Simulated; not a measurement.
# TiBr3: one candidate structure, part 2 of 3

Aim: relax TiBr3 from this start, TiAl3 (D0_22) type (I4/mmm, No. 139), and see where it ends.

DFT PBE, scalar-relativistic, plane waves, PAW. Earlier steps stand in the parts before.

### Step 4. Relaxing cell and atoms (candidate A)

Contents of input.yaml:

```yaml
crystal:
  lattice:
    - [-2.42157521, 2.42157521, 3.8573060089]
    - [2.42157521, -2.42157521, 3.8573060089]
    - [2.42157521, 2.42157521, -3.8573060089]
  atoms:
    - { symbol: Ti, position: [0.0, 0.0, 0.0], spin: 1.37 }
    - { symbol: Br, position: [0.5, 0.5, 0.0], spin: -0.21 }
    - { symbol: Br, position: [0.25, 0.75, 0.5] }
    - { symbol: Br, position: [0.75, 0.25, 0.5] }
basis:
  ecutwfc: 420
kpoints:
  mp_grid: { grid: [14, 14, 14] }
hamiltonian:
  xc: pbe
scf:
  occupations: { method: gaussian, width: 0.1 }
output:
  forces: true
  stress: true
  eigenvalues: true
  populations: true
magnetization:
  spin_polarized: true
relax:
  adjacent_minimum: "off"
  f_tol: 0.01
  max_steps: 80
  cell: { stress_tol: 0.05 }
```

Started as:

```sh
$ dft run input.yaml --threads 1 --pin off --max-ram 2560MiB --backend cpu --events-out ev --progress --plain --runs-dir out
```

What it wrote:

```text
Warning: RAYON_NUM_THREADS=1 ignored (pool sized by the plan → 1); use --threads N
Engine: dft, x86_64-unknown-linux-gnu
Pseudopotentials: kind: paw
Pseudopotential: Ti, paw, valence charge 12, recommended cutoff 420 eV (normal), Ti.paw
Pseudopotential: Br, paw, valence charge 7, recommended cutoff 420 eV (normal), Br.paw
Functional definition: PBE
  parameter kappa = 0.804
  parameter beta = 0.06672455060314922
  exchange = pbe_x(kappa = kappa, mu = beta*pi^2/3)
  correlation = pbe_c(beta = beta)
Crystal: 4 atoms, lattice volume = 90.477 Å³
Basis set: ecut = 420 eV, 1817 PW (Γ), exchange–correlation on 72×72×72 points (8 copies of the dense FFT grid, shifted against one another)
Bands: 22, of which v1, the nominal top of the filled ones, is band 17 counted from 1 (16 counted from 0)
Symmetry: 16 space group operations
Space group: I4/mmm (ITA 139), of the structure as read, at distance tolerance 4.5e-5 Å
Magnetic group: BNS 139.531 (UNI 1191), of the structure as read, at distance tolerance 4.5e-5 Å
k-points: 244 of 2744
Non-local potential: Ti, projectors of the file, l = 0: 3, l = 1: 2, l = 2: 3, l = 3: 1
Non-local potential: Br, projectors of the file, l = 0: 2, l = 1: 2, l = 2: 2
PAW form: soft (Blöchl's): semilocal exchange-correlation on the pseudo side does not see the compensation charge
PAW one-centre angular grid: Ti, 590 points (default); XC on 64 Gauss nodes
PAW one-centre angular grid: Br, 110 points (default); XC on 64 Gauss nodes
Initial density: superposition of atomic densities (chi_scale 0.1, normalization cell, long waves kept (reshape's long-wave potential 0.00 eV rms))
Starting moments: Σ|m| = 1.58 μB on 2 of 4 sites
Initial wavefunctions: pseudopotential atomic-orbital guess
Functional: x = pbe(κ = 0.804, μ = 0.2195149727645171), c = pbe(β = 0.06672455060314922)
SCF iter   1: F=—  HF=-10849.748884 eV  |F-HF|=—  |Δ(HF+E_count)|=         —  Δρ=2.47e-2 (↑2.47e-2 ↓1.38e-2)  dr2=1.78e0  dr2_m=6.79e-2  M=1.007 μB ∫|m|=1.867 μB  β_m=0.30  ethr=3.10e-3  ⟨swp⟩=6.1  Hψ=52796  notcnv=0
Mixer restart at iter 1: flushing history
preconditioner: auto → Kerker (q_TF=auto, 2.306 Å⁻¹)  [metal: Δε(μ)=0.005 eV  Ē_g=6.934 eV  σ=0.100 eV  W_gap=0.03  n_scr=14 (ndim 8)  ℏωp=19.5 eV  f_vac=0.000  D(μ)=3.37/eV (n_scr^D=26)]
spin=Collinear: Kerker preconditioning applied to the charge; magnetization (m = ρ↑ − ρ↓) channel mixes plain (no charge-response kernel on spin).
SCF iter   2: F=—  HF=-10849.820274 eV  |F-HF|=—  |Δ(HF+E_count)|=   7.14e-2  Δρ=1.54e-2 (↑1.54e-2 ↓8.69e-3)  dr2=5.81e-1  dr2_m=3.50e-2  M=1.002 μB ∫|m|=1.867 μB  β_m=0.49  ethr=3.10e-3  ⟨swp⟩=2.0  Hψ=16868  notcnv=0  defer=243
SCF iter   3: F=—  HF=-10849.842917 eV  |F-HF|=—  |Δ(HF+E_count)|=   2.26e-2  Δρ=5.82e-3 (↑5.82e-3 ↓3.20e-3)  dr2=2.35e-2  dr2_m=5.74e-3  M=1.000 μB ∫|m|=1.859 μB  β_m=0.74  ethr=1.76e-3  ⟨swp⟩=2.6  Hψ=17158  notcnv=0  defer=243
SCF iter   4: F=—  HF=-10849.895302 eV  |F-HF|=—  |Δ(HF+E_count)|=         —  Δρ=2.57e-3 (↑2.57e-3 ↓7.19e-4)  dr2=1.51e-2  dr2_m=1.04e-3  M=1.000 μB ∫|m|=1.796 μB  β_m=0.74  ethr=7.14e-5  ⟨swp⟩=2.0  Hψ=23144  notcnv=0  defer=243
Mixer restart at iter 4: flushing history
SCF iter   5: F=—  HF=-10849.897733 eV  |F-HF|=—  |Δ(HF+E_count)|=   2.43e-3  Δρ=9.59e-4 (↑9.59e-4 ↓5.17e-4)  dr2=2.85e-3  dr2_m=1.22e-4  M=1.000 μB ∫|m|=1.799 μB  β_m=0.87  ethr=4.56e-5  ⟨swp⟩=2.9  Hψ=20411  notcnv=0  defer=243
SCF iter   6: F=—  HF=-10849.896977 eV  |F-HF|=—  |Δ(HF+E_count)|=   7.56e-4  Δρ=2.75e-4 (↑2.75e-4 ↓1.83e-4)  dr2=1.01e-4  dr2_m=1.40e-5  M=1.000 μB ∫|m|=1.806 μB  β_m=0.93  ethr=8.65e-6  ⟨swp⟩=2.4  Hψ=17857  notcnv=0  defer=243
SCF iter   7: F=—  HF=-10849.897326 eV  |F-HF|=—  |Δ(HF+E_count)|=   3.48e-4  Δρ=3.55e-4 (↑3.55e-4 ↓6.61e-5)  dr2=2.28e-4  dr2_m=2.10e-5  M=1.000 μB ∫|m|=1.816 μB  β_m=0.93  ethr=3.05e-7  ⟨swp⟩=2.9  Hψ=19958  notcnv=0  defer=243
SCF iter   8: F=—  HF=-10849.897347 eV  |F-HF|=—  |Δ(HF+E_count)|=   2.15e-5  Δρ=1.46e-4 (↑1.46e-4 ↓3.51e-5)  dr2=3.49e-5  dr2_m=3.49e-6  M=1.000 μB ∫|m|=1.814 μB  β_m=0.96  ethr=3.05e-7  ⟨swp⟩=2.0  Hψ=18980  notcnv=0  defer=243
SCF iter   9: F=—  HF=-10849.897360 eV  |F-HF|=—  |Δ(HF+E_count)|=   1.32e-5  Δρ=3.75e-5 (↑3.75e-5 ↓1.33e-5)  dr2=2.96e-6  dr2_m=1.71e-7  M=1.000 μB ∫|m|=1.814 μB  β_m=0.98  ethr=1.06e-7  ⟨swp⟩=2.4  Hψ=18069  notcnv=0  defer=243
SCF iter  10: F=—  HF=-10849.897361 eV  |F-HF|=—  |Δ(HF+E_count)|=   6.96e-7  Δρ=7.60e-6 (↑7.60e-6 ↓3.31e-6)  dr2=1.38e-7  dr2_m=1.14e-8  M=1.000 μB ∫|m|=1.814 μB  β_m=0.99  ethr=8.96e-9  ⟨swp⟩=2.1  Hψ=18290  notcnv=0  defer=243
SCF iter  11: F=—  HF=-10849.897361 eV  |F-HF|=—  |Δ(HF+E_count)|=   6.92e-8  Δρ=1.79e-6 (↑1.79e-6 ↓1.18e-6)  dr2=9.76e-9  dr2_m=4.72e-10  M=1.000 μB ∫|m|=1.814 μB  β_m=1.00  ethr=4.19e-10  ⟨swp⟩=2.5  Hψ=16781  notcnv=0  defer=243
SCF iter  12: F=-10849.897361 eV  HF=-10849.897361 eV  |F-HF|=1.06e-8  |Δ(HF+E_count)|=   2.97e-9  Δρ=1.82e-6 (↑1.82e-6 ↓8.20e-7)  dr2=1.19e-8  dr2_m=2.55e-10  M=1.000 μB ∫|m|=1.814 μB  ethr=2.96e-11  ⟨swp⟩=5.1  Hψ=37116  notcnv=0
SCF 1 converged in 12 iterations: F = -10849.897361 eV  dr2 = 1.19e-8
relax step   1: F+E_penalty+E_count = -10849.89736092 eV  Δ(F+E_penalty+E_count) = +0.000e0 eV  max|allowed force component| = 1.972e-30 eV/Å  Δτ_max = 0.0000 Å  P = +0.165 GPa  Ω = 90.477 Å³  (12 SCF iters, dr2 threshold 1.00e-7 eV, accepted)
Crystal: 4 atoms, lattice volume = 90.832 Å³
Basis set: ecut = 420 eV, 1825 PW (Γ), exchange–correlation on 72×72×72 points (8 copies of the dense FFT grid, shifted against one another)
Initial density: handed on by an earlier stage of this run
Starting moments: Σ|m| = 1.58 μB on 2 of 4 sites; this step starts from the density that it was given
Initial wavefunctions: those handed on with the density
iter 1 solved again at ethr=3.46e-7 eV; its pass at ethr=3.10e-3 eV (dr2=1.14e-4 eV) is discarded
SCF iter   1: F=—  HF=-10849.897881 eV  |F-HF|=—  |Δ(HF+E_count)|=         —  Δρ=1.91e-4 (↑1.91e-4 ↓1.78e-4)  dr2=6.49e-5  dr2_m=1.83e-5  M=1.000 μB ∫|m|=1.821 μB  β_m=0.65  ethr=3.46e-7  ⟨swp⟩=3.0  Hψ=66165  notcnv=0
preconditioner: auto → Kerker (q_TF=auto, 1.915 Å⁻¹)  [metal: Δε(μ)=0.002 eV  Ē_g=7.219 eV  σ=0.100 eV  W_gap=0.01  n_scr=14 (ndim 8)  ℏωp=19.5 eV  f_vac=0.000  D(μ)=2.54/eV (n_scr^D=14)]
spin=Collinear: Kerker preconditioning applied to the charge; magnetization (m = ρ↑ − ρ↓) channel mixes plain (no charge-response kernel on spin).
SCF iter   2: F=—  HF=-10849.897911 eV  |F-HF|=—  |Δ(HF+E_count)|=   2.96e-5  Δρ=8.35e-5 (↑8.35e-5 ↓8.23e-5)  dr2=2.64e-5  dr2_m=2.79e-6  M=1.000 μB ∫|m|=1.821 μB  β_m=0.65  ethr=1.97e-7  ⟨swp⟩=1.7  Hψ=13229  notcnv=0
SCF iter   3: F=—  HF=-10849.897910 eV  |F-HF|=—  |Δ(HF+E_count)|=   1.26e-6  Δρ=2.35e-5 (↑2.35e-5 ↓1.98e-5)  dr2=1.13e-6  dr2_m=1.33e-7  M=1.000 μB ∫|m|=1.821 μB  β_m=0.82  ethr=8.01e-8  ⟨swp⟩=2.2  Hψ=15982  notcnv=0
SCF iter   4: F=—  HF=-10849.897912 eV  |F-HF|=—  |Δ(HF+E_count)|=   2.50e-6  Δρ=2.01e-5 (↑2.01e-5 ↓3.76e-6)  dr2=8.99e-7  dr2_m=6.86e-8  M=1.000 μB ∫|m|=1.822 μB  β_m=0.91  ethr=3.43e-9  ⟨swp⟩=2.2  Hψ=18189  notcnv=0
SCF iter   5: F=—  HF=-10849.897914 eV  |F-HF|=—  |Δ(HF+E_count)|=   1.46e-6  Δρ=6.11e-6 (↑6.11e-6 ↓3.43e-6)  dr2=1.06e-7  dr2_m=4.76e-9  M=1.000 μB ∫|m|=1.822 μB  β_m=0.94  ethr=2.72e-9  ⟨swp⟩=2.3  Hψ=18917  notcnv=0
SCF iter   6: F=—  HF=-10849.897914 eV  |F-HF|=—  |Δ(HF+E_count)|=   3.56e-8  Δρ=3.18e-6 (↑3.18e-6 ↓1.04e-6)  dr2=2.51e-8  dr2_m=1.23e-9  M=1.000 μB ∫|m|=1.822 μB  β_m=0.89  ethr=3.22e-10  ⟨swp⟩=2.2  Hψ=18166  notcnv=0
SCF iter   7: F=-10849.897914 eV  HF=-10849.897914 eV  |F-HF|=5.44e-8  |Δ(HF+E_count)|=   9.61e-9  Δρ=4.36e-6 (↑4.36e-6 ↓1.21e-6)  dr2=5.88e-8  dr2_m=2.13e-9  M=1.000 μB ∫|m|=1.822 μB  ethr=7.60e-11  ⟨swp⟩=2.3  Hψ=35297  notcnv=0
SCF 2 converged in 7 iterations: F = -10849.897914 eV  dr2 = 5.88e-8
relax step   2: F+E_penalty+E_count = -10849.89791370 eV  Δ(F+E_penalty+E_count) = -5.528e-4 eV  max|allowed force component| = 1.041e-17 eV/Å  Δτ_max = 0.0000 Å  P = -0.025 GPa  Ω = 90.832 Å³  energy of the carried Pulay correction = -3.954e-5 eV  (7 SCF iters, dr2 threshold 1.73e-7 eV, accepted)
Crystal: 4 atoms, lattice volume = 90.845 Å³
Basis set: ecut = 420 eV, 1809 PW (Γ), exchange–correlation on 72×72×72 points (8 copies of the dense FFT grid, shifted against one another)
iter 1 solved again at ethr=2.88e-7 eV; its pass at ethr=3.10e-3 eV (dr2=9.52e-5 eV) is discarded
SCF iter   1: F=—  HF=-10849.898136 eV  |F-HF|=—  |Δ(HF+E_count)|=         —  Δρ=2.29e-4 (↑2.29e-4 ↓1.28e-4)  dr2=2.02e-5  dr2_m=1.66e-5  M=1.000 μB ∫|m|=1.823 μB  β_m=0.65  ethr=2.88e-7  ⟨swp⟩=3.3  Hψ=66821  notcnv=0
preconditioner: auto → Kerker (q_TF=auto, 1.915 Å⁻¹)  [metal: Δε(μ)=0.003 eV  Ē_g=7.221 eV  σ=0.100 eV  W_gap=0.01  n_scr=14 (ndim 8)  ℏωp=19.5 eV  f_vac=0.000  D(μ)=2.60/eV (n_scr^D=14)]
spin=Collinear: Kerker preconditioning applied to the charge; magnetization (m = ρ↑ − ρ↓) channel mixes plain (no charge-response kernel on spin).
SCF iter   2: F=—  HF=-10849.898188 eV  |F-HF|=—  |Δ(HF+E_count)|=   5.22e-5  Δρ=9.51e-5 (↑9.51e-5 ↓5.70e-5)  dr2=4.87e-6  dr2_m=2.69e-6  M=1.000 μB ∫|m|=1.823 μB  β_m=0.65  ethr=6.12e-8  ⟨swp⟩=2.0  Hψ=17876  notcnv=0
SCF iter   3: F=—  HF=-10849.898200 eV  |F-HF|=—  |Δ(HF+E_count)|=   1.17e-5  Δρ=9.73e-6 (↑9.73e-6 ↓7.77e-6)  dr2=1.70e-7  dr2_m=1.63e-8  M=1.000 μB ∫|m|=1.822 μB  β_m=0.82  ethr=1.48e-8  ⟨swp⟩=2.0  Hψ=18619  notcnv=0
SCF iter   4: F=—  HF=-10849.898200 eV  |F-HF|=—  |Δ(HF+E_count)|=   3.49e-7  Δρ=3.48e-6 (↑3.48e-6 ↓1.47e-6)  dr2=1.96e-8  dr2_m=1.98e-9  M=1.000 μB ∫|m|=1.823 μB  β_m=0.91  ethr=5.17e-10  ⟨swp⟩=2.3  Hψ=17273  notcnv=0
SCF iter   5: F=—  HF=-10849.898200 eV  |F-HF|=—  |Δ(HF+E_count)|=   1.94e-8  Δρ=1.31e-6 (↑1.31e-6 ↓6.91e-7)  dr2=4.89e-9  dr2_m=2.56e-10  M=1.000 μB ∫|m|=1.823 μB  β_m=0.96  ethr=5.95e-11  ⟨swp⟩=2.0  Hψ=18965  notcnv=0
SCF iter   6: F=-10849.898200 eV  HF=-10849.898200 eV  |F-HF|=9.19e-9  |Δ(HF+E_count)|=   2.04e-9  Δρ=1.82e-6 (↑1.82e-6 ↓6.01e-7)  dr2=1.03e-8  dr2_m=3.88e-10  M=1.000 μB ∫|m|=1.823 μB  ethr=1.48e-11  ⟨swp⟩=2.0  Hψ=31256  notcnv=0
SCF 3 converged in 6 iterations: F = -10849.898200 eV  dr2 = 1.03e-8
relax step   3: F+E_penalty+E_count = -10849.89820004 eV  Δ(F+E_penalty+E_count) = -2.863e-4 eV  max|allowed force component| = 3.469e-18 eV/Å  Δτ_max = 0.0000 Å  P = -0.034 GPa  Ω = 90.845 Å³  energy of the carried Pulay correction = -4.441e-5 eV  (6 SCF iters, dr2 threshold 5.54e-8 eV, accepted)
[... 13 lines left out ...]
relax step   4: F+E_penalty+E_count = -10849.89823771 eV  Δ(F+E_penalty+E_count) = -3.768e-5 eV  max|allowed force component| = 6.939e-18 eV/Å  Δτ_max = 0.0000 Å  P = -0.000 GPa  Ω = 90.780 Å³  energy of the carried Pulay correction = -3.887e-5 eV  (7 SCF iters, dr2 threshold 1.16e-8 eV, accepted)
Initial wavefunctions: pseudopotential atomic-orbital guess (no wavefunctions were taken with the density)
iter 1 solved again at ethr=6.77e-9 eV; its pass at ethr=3.10e-3 eV (dr2=2.23e-6 eV) is discarded
SCF iter   1: F=—  HF=-10849.898261 eV  |F-HF|=—  |Δ(HF+E_count)|=         —  Δρ=1.89e-5 (↑1.89e-5 ↓1.83e-5)  dr2=3.16e-8  dr2_m=3.39e-9  M=1.000 μB ∫|m|=1.821 μB  β_m=0.65  ethr=6.77e-9  ⟨swp⟩=5.1  Hψ=98419  notcnv=0
preconditioner: auto → Kerker (q_TF=auto, 1.916 Å⁻¹)  [metal: Δε(μ)=0.002 eV  Ē_g=7.225 eV  σ=0.100 eV  W_gap=0.01  n_scr=14 (ndim 8)  ℏωp=19.5 eV  f_vac=0.000  D(μ)=2.62/eV (n_scr^D=14)]
spin=Collinear: Kerker preconditioning applied to the charge; magnetization (m = ρ↑ − ρ↓) channel mixes plain (no charge-response kernel on spin).
SCF iter   2: F=—  HF=-10849.898271 eV  |F-HF|=—  |Δ(HF+E_count)|=   1.02e-5  Δρ=6.71e-6 (↑6.71e-6 ↓6.54e-6)  dr2=3.88e-9  dr2_m=5.18e-10  M=1.000 μB ∫|m|=1.821 μB  β_m=0.65  ethr=9.59e-11  ⟨swp⟩=2.2  Hψ=17200  notcnv=0
SCF iter   3: F=—  HF=-10849.898272 eV  |F-HF|=—  |Δ(HF+E_count)|=   1.45e-6  Δρ=4.75e-7 (↑4.75e-7 ↓2.57e-7)  dr2=2.32e-10  dr2_m=4.90e-11  M=1.000 μB ∫|m|=1.821 μB  β_m=0.79  ethr=1.18e-11  ⟨swp⟩=2.1  Hψ=17988  notcnv=0
SCF iter   4: F=—  HF=-10849.898272 eV  |F-HF|=—  |Δ(HF+E_count)|=   1.86e-9  Δρ=2.97e-7 (↑2.97e-7 ↓1.04e-7)  dr2=2.08e-10  dr2_m=1.74e-11  M=1.000 μB ∫|m|=1.821 μB  β_m=0.90  ethr=1.00e-12  ⟨swp⟩=2.0  Hψ=18381  notcnv=0
SCF iter   5: F=—  HF=-10849.898272 eV  |F-HF|=—  |Δ(HF+E_count)|=  1.89e-10  Δρ=1.72e-7 (↑1.72e-7 ↓6.07e-8)  dr2=2.33e-11  dr2_m=5.66e-12  M=1.000 μB ∫|m|=1.821 μB  β_m=0.91  ethr=1.00e-12  ⟨swp⟩=2.2  Hψ=18980  notcnv=0
SCF iter   6: F=—  HF=-10849.898272 eV  |F-HF|=—  |Δ(HF+E_count)|=  1.02e-10  Δρ=4.77e-8 (↑4.77e-8 ↓1.50e-8)  dr2=1.41e-12  dr2_m=4.08e-13  M=1.000 μB ∫|m|=1.821 μB  β_m=0.95  ethr=1.00e-12  ⟨swp⟩=1.7  Hψ=13039  notcnv=0
SCF iter   7: F=—  HF=-10849.898272 eV  |F-HF|=—  |Δ(HF+E_count)|=  3.64e-12  Δρ=2.99e-8 (↑2.99e-8 ↓4.77e-9)  dr2=1.30e-12  dr2_m=1.58e-13  M=1.000 μB ∫|m|=1.821 μB  β_m=0.98  ethr=1.00e-12  ⟨swp⟩=1.0  Hψ=10736  notcnv=0
SCF iter   8: F=-10849.898272 eV  HF=-10849.898272 eV  |F-HF|=3.64e-12  |Δ(HF+E_count)|=  5.46e-12  Δρ=2.75e-8 (↑2.75e-8 ↓7.16e-9)  dr2=1.78e-12  dr2_m=9.85e-14  M=1.000 μB ∫|m|=1.821 μB  ethr=1.00e-12  ⟨swp⟩=2.9  Hψ=32765  notcnv=0
SCF 5 converged in 8 iterations: F = -10849.898272 eV  dr2 = 1.78e-12
relax step   5: F+E_penalty+E_count = -10849.89827235 eV  Δ(F+E_penalty+E_count) = -3.464e-5 eV  max|allowed force component| = 2.602e-17 eV/Å  Δτ_max = 0.0000 Å  P = -0.000 GPa  Ω = 90.780 Å³  stress off target by 5.20e-3 GPa  SCF on the basis re-selected at this cell (its energy is not comparable with the rows above)  (8 SCF iters)
basis re-selected at this cell: Δ(F+E_penalty+E_count) = -3.464e-5 eV, ΔP = -0.000 GPa vs the last step (what re-selecting the basis moved, of the pressure what is left beyond the Pulay correction that the steps carried, after the strain that the cell walked since its last selection, with what the two solves' SCF thresholds leave and, on support functions, any second-order correction that the steps lacked; it is no measure of the basis error at this ecutwfc). This SCF's stress stands 5.20e-3 GPa from its target on what of the cell is left free (relax.cell.stress_tol is 5.00e-2 GPa) and its largest allowed force component is 2.60e-17 eV/Å (relax.f_tol is 1.00e-2 eV/Å): within both
SCF converged after 8 iterations
Magnetization: 1.0001 μB (17.0000 up, 16.0000 down)
Absolute magnetization: 1.8190 μB (∫|ρ↑−ρ↓|, with the PAW one-centre terms)
Spin contamination: 0.1342 ħ² per cell (⟨S²⟩ above its minimum at these occupations)
Per-site moments (μB) at R_I (Å): [(1.2478899779704533, 1.2775213546634754), (-0.18974731007471238, 1.2775213546634754), (-0.10117074968016233, 1.2775213546634754), (-0.10117074968016236, 1.2775213546634754)]
Free energy (F): -10849.898272 eV
Harris-Foulkes:  -10849.898272 eV  (|F-HF|=3.64e-12)
Internal energy: -10849.885152 eV  (E = F + TS)
E sigma→0 (E₀):  -10849.891712 eV
Entropy (-TS):   -0.013120 eV (-3.280 meV/atom)
Fermi energy:    7.577571 eV
--- Per-component energies (eV) ---
  E_band       = -211.514338
  E_kinetic    = 666.916448
  E_local      = -1522.168910  (includes V_loc(G=0)·N_el)
  E_nonlocal   = 222.927566
  E_hartree    = 528.019010
  E_xc         = -887.543656
  E_vxc        = -428.506327  (∫ρ·V_xc dr)
  E_paw        = -7788.740997  (= ΣΔE_a)
  E_vpaw       = -206.721215  (= ΣTr[D̂ρ^β])
  E_aug_tail   = 0.000120  (compensation charges beyond the density's cutoff)
  E_ewald      = -2069.294731
  E_smearing   = -0.013120  (= −TS)
  E_closure    = 0.000000  (closes the sum)
  Σ components = -10849.898272   (vs F -10849.898272, Δ=0.00e0)
--- Forces (eV/Å), atoms counted from 1 ---
  atom   1  Ti     0.00000000     0.00000000     0.00000000
  atom   2  Br     0.00000000     0.00000000     0.00000000
  atom   3  Br     0.00000000    -0.00000000     0.00000000
  atom   4  Br     0.00000000    -0.00000000     0.00000000
  max |Σ_I F_I| component: 9.02e-17 eV/Å
--- Stress (GPa, compression-positive) ---
        0.002053       0.000000       0.000000
        0.000000       0.002053       0.000000
        0.000000      -0.000000      -0.005202
  P = ⅓ Tr σ = -0.0004 GPa (-0.004 kbar)
--- Band table (eV; the first three rows and the last of 488) ---
  k-point 0 ↑: bands = ["-50.9310", "-27.1749", "-27.1749", "-27.0908", "-8.5836", "-6.7941", "-5.7246", "3.2108", "3.2108", "3.5245", "3.6560", "4.3486", "4.3486", "6.4194", "6.4194", "6.4748", "6.9649", "7.0861", "8.6290", "8.6331", "8.6331", "9.5103"]
  k-point 1 ↑: bands = ["-50.9310", "-27.1749", "-27.1749", "-27.0908", "-8.5485", "-6.8188", "-5.7536", "3.0389", "3.3247", "3.3374", "3.8333", "4.2773", "4.5685", "6.1514", "6.4117", "6.4721", "6.9990", "7.1870", "8.6247", "8.6534", "8.6838", "9.7749"]
  k-point 2 ↑: bands = ["-50.9310", "-27.1751", "-27.1750", "-27.0909", "-8.4454", "-6.8867", "-5.8400", "2.7660", "3.0133", "3.6551", "4.0960", "4.1185", "4.9803", "5.6044", "6.4029", "6.4799", "7.0418", "7.4487", "8.5968", "8.7104", "8.8027", "10.3772"]
  k-point 243 ↓: bands = ["-49.7504", "-26.0580", "-26.0580", "-25.7922", "-7.8187", "-7.1071", "-6.9371", "2.1928", "2.1928", "3.0525", "5.5849", "5.6042", "5.6042", "5.6497", "6.9183", "6.9183", "8.3689", "8.6586", "8.8385", "8.8385", "8.8676", "11.5977"]
--- Relaxed structure (4 steps of the walk, 4 accepted, 1 SCFs on fresh bases) ---
  F+E_penalty+E_count = -10849.89827235 eV   max|allowed force component| = 2.602e-17 eV/Å   (the final SCF, on the basis selected at the relaxed cell)
  cell:  # Å, volume = 90.7801 Å³
    - [-2.435365942330482, 2.435365942330482, 3.8265047690432623]
    - [2.435365942330482, -2.435365942330482, 3.8265047690432623]
    - [2.435365942330482, 2.435365942330482, -3.8265047690432623]
  atoms:
    - { symbol: Ti, position: [3.0635564444289815e-36, -5.025558019073672e-35, -4.5241656358316124e-35] }
    - { symbol: Br, position: [0.5, 0.5, -2.960401756709561e-35] }
    - { symbol: Br, position: [0.25000000000000006, 0.75, 0.5] }
    - { symbol: Br, position: [0.75, 0.25000000000000006, 0.5] }
--- Löwdin populations: 4 sites ---
  site symbol       q [e]    m [muB]
     0     Ti     11.0623     1.4320
     1     Br      7.3051    -0.2174
     2     Br      7.2058    -0.1154
     3     Br      7.2058    -0.1154
  spilling = 0.006699 (of n_electrons = 33.000000)
```

It took 2.6 min on 1 thread of Intel Xeon 6975P-C (Granite Rapids), shared host; peak memory 1 GiB.

Relaxation path:

```
step  E - E(step 1) (eV/cell)  largest force component (eV/Å)  pressure (GPa)  volume (Å³)
   1                   0.0000                          0.0000            0.17        90.48
   2                  -0.0006                          0.0000           -0.03        90.83
   3                  -0.0008                          0.0000           -0.03        90.84
   4                  -0.0009                          0.0000            0.00        90.78
   5                  -0.0009                          0.0000            0.00        90.78
```

Step 1 is the start. Step 5 repeats the geometry before it on a plane-wave basis chosen anew for that cell, so its energy need not be comparable with the rows above.

Lengths and angles in the start's conventional setting:

|  | before | after | change |
| --- | --- | --- | --- |
| a (Å) | 4.843 | 4.871 | +0.6 % |
| b (Å) | 4.843 | 4.871 | +0.6 % |
| c (Å) | 7.715 | 7.653 | -0.8 % |
| volume (Å³/atom) | 22.62 | 22.70 | +0.3 % |
| shortest distance (Å) | 3.096 | 3.097 | 0.0 % |
| space group (0.01 Å) | I4/mmm | I4/mmm | same |

The run keeps the 16 symmetry operations of the start, so it could not have lowered the symmetry.

By site:

```csv
atom,moment in the atom's sphere (μB),Löwdin electrons
Ti1,1.25,11.06
Br2,-0.19,7.31
Br3,-0.10,7.21
Br4,-0.10,7.21
```

The Löwdin counts miss 0.22 of the 33 electrons, which the atomic orbitals do not span, so they are no charges.

(Continued in part 3 of 3.)
